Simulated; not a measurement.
# ThSb: a line through a two-coordinate scan

The task here is to estimate one member of a computed series from the others.

Computed with an electronic-structure code (DFT PBEsol, scalar-relativistic, plane waves, PAW, unless a step's input says otherwise).

1 further run of the same task is left out (set aside as unsound or not needed).

## Starting point

It takes space group Fm-3m (No. 225, cubic). Conventional cell: a = 6.294 Å, b = 6.294 Å, c = 6.294 Å, α = 90.00°, β = 90.00°, γ = 90.00°. Around Th (site symmetry m-3m) lie 6 Sb at 3.15 Å. Sb (site symmetry m-3m) has 6 Th at 3.15 Å as nearest neighbours.

Coordinates:

```cif
data_structure
_symmetry_space_group_name_H-M 'P 1'
_symmetry_Int_Tables_number 1
_cell_length_a 4.4507
_cell_length_b 4.4507
_cell_length_c 4.4507
_cell_angle_alpha 60.000
_cell_angle_beta 60.000
_cell_angle_gamma 60.000
_cell_volume 62.34
loop_
_atom_site_label
_atom_site_type_symbol
_atom_site_fract_x
_atom_site_fract_y
_atom_site_fract_z
_atom_site_occupancy
Th1 Th 0.50000 0.50000 0.50000 1
Sb1 Sb 0.00000 0.00000 0.00000 1
```

It is the result of an earlier relaxation at this level (volume 31.17 Å³/atom; gap on the mesh: none (metal)).

## Plan of the line

The energy is mapped over two homogeneous strains (x along [1 0 0], y along [0 1 0], z along [0 0 1] of the conventional cell).

First coordinate, strain +e along x and -e along y: 9 values from −15.00 %. Second coordinate, strain +e along z and -e/2 along x and y: 9 values from −4 to 4 %.

Nothing else is relaxed (symmetry fixes all fractional coordinates). Energies count from the relaxed crystal. Points are written as (first, second).

Set-up of the first run:

input.yaml reads:

```yaml
crystal:
  lattice:
    - [0.0, 3.3280609822, 3.0212184803]
    - [3.0920282884, 0.0, 3.0212184803]
    - [3.0920282884, 3.3280609822, 0.0]
  atoms:
    - { symbol: Th, position: [0.5, 0.5, 0.5] }
    - { symbol: Sb, position: [0.0, 0.0, 0.0] }
basis:
  ecutwfc: 420
kpoints:
  mp_grid: { grid: [12, 12, 12] }
hamiltonian:
  xc: pbesol
scf:
  occupations: { method: gaussian, width: 0.15 }
output:
  forces: true
  stress: true
  eigenvalues: true
```

Run with:

```bash
$ dft run input.yaml --threads 2 --pin off --max-ram 5120MiB --backend cpu --events-out ev --progress --plain --runs-dir out
```

Among the steps run: Grid point (−3.75 %, −4 %); The run at (−3.75 %, −3 %); Point (−3.75 %, −2 %); The run at (−3.75 %, −1 %); Grid point (−3.75 %, 0 %); Point (−3.75 %, 1 %); The run at (−3.75 %, 2 %); The run at (−3.75 %, 3 %); Grid point (−3.75 %, 4 %).

One table of the session follows, with a row left open; its other results are not shown here.

```
strain +e along z and -e/2 along x and y (%)  energy (meV/atom)  slope (meV/atom per %)  pressure (GPa)
                                          −4                 98                   −25.3            2.05
                                          −3                  ?                       ?               ?
                                          −2                 63                    −9.6            1.34
                                          −1                 57                    −2.5            1.20
                                           0                 58                     4.0            1.18
                                           1                 65                    10.1            1.28
                                           2                 78                    15.8            1.51
                                           3                 97                    21.3            1.85
                                           4                121                    26.5            2.31
```

Q: Estimate the row for strain +e along z and -e/2 along x and y (%) = −3 from the others.

Worked estimate for «energy (meV/atom)». A straight line through the neighbours (−4, 98) and (−2, 63) gives 98 + (63 − 98) × (−3 − −4) / (−2 − −4) = 80; a parabola fitted to 3 rows on both sides gives 77.

As computed: energy (meV/atom): 77; slope (meV/atom per %): −17.1; pressure (GPa): 1.63. In «energy (meV/atom)» the line misses by +3 and the parabola by +0.

Energies count from the relaxed crystal. Slopes come from the forces (and the stress, where the cell changes), not from differences of energies.

**Reading.** Along the line the energy is lowest at −1 %, 57 meV/atom from the zero. Energies and slopes round the minimum, fitted together, put the minimum at −0.6 %, with a curvature of about 6.6 meV/atom per %². Divided by the reference volume, that is a stiffness of about 340 GPa for this pattern of strain. The highest point computed, at 4 %, lies 63 meV/atom above the lowest. This is one cut through a surface in two coordinates; the map's lowest point lies off it. The runs treat Sb, Th without spin-orbit coupling.

Run times: 10 of the runs behind this (inputs of 2 atoms) took 8.4 s to 6 min of wall time each (median 8.7 s), on 2 threads of Arm Neoverse V1. The hosts were shared with other jobs. The program was a development build.
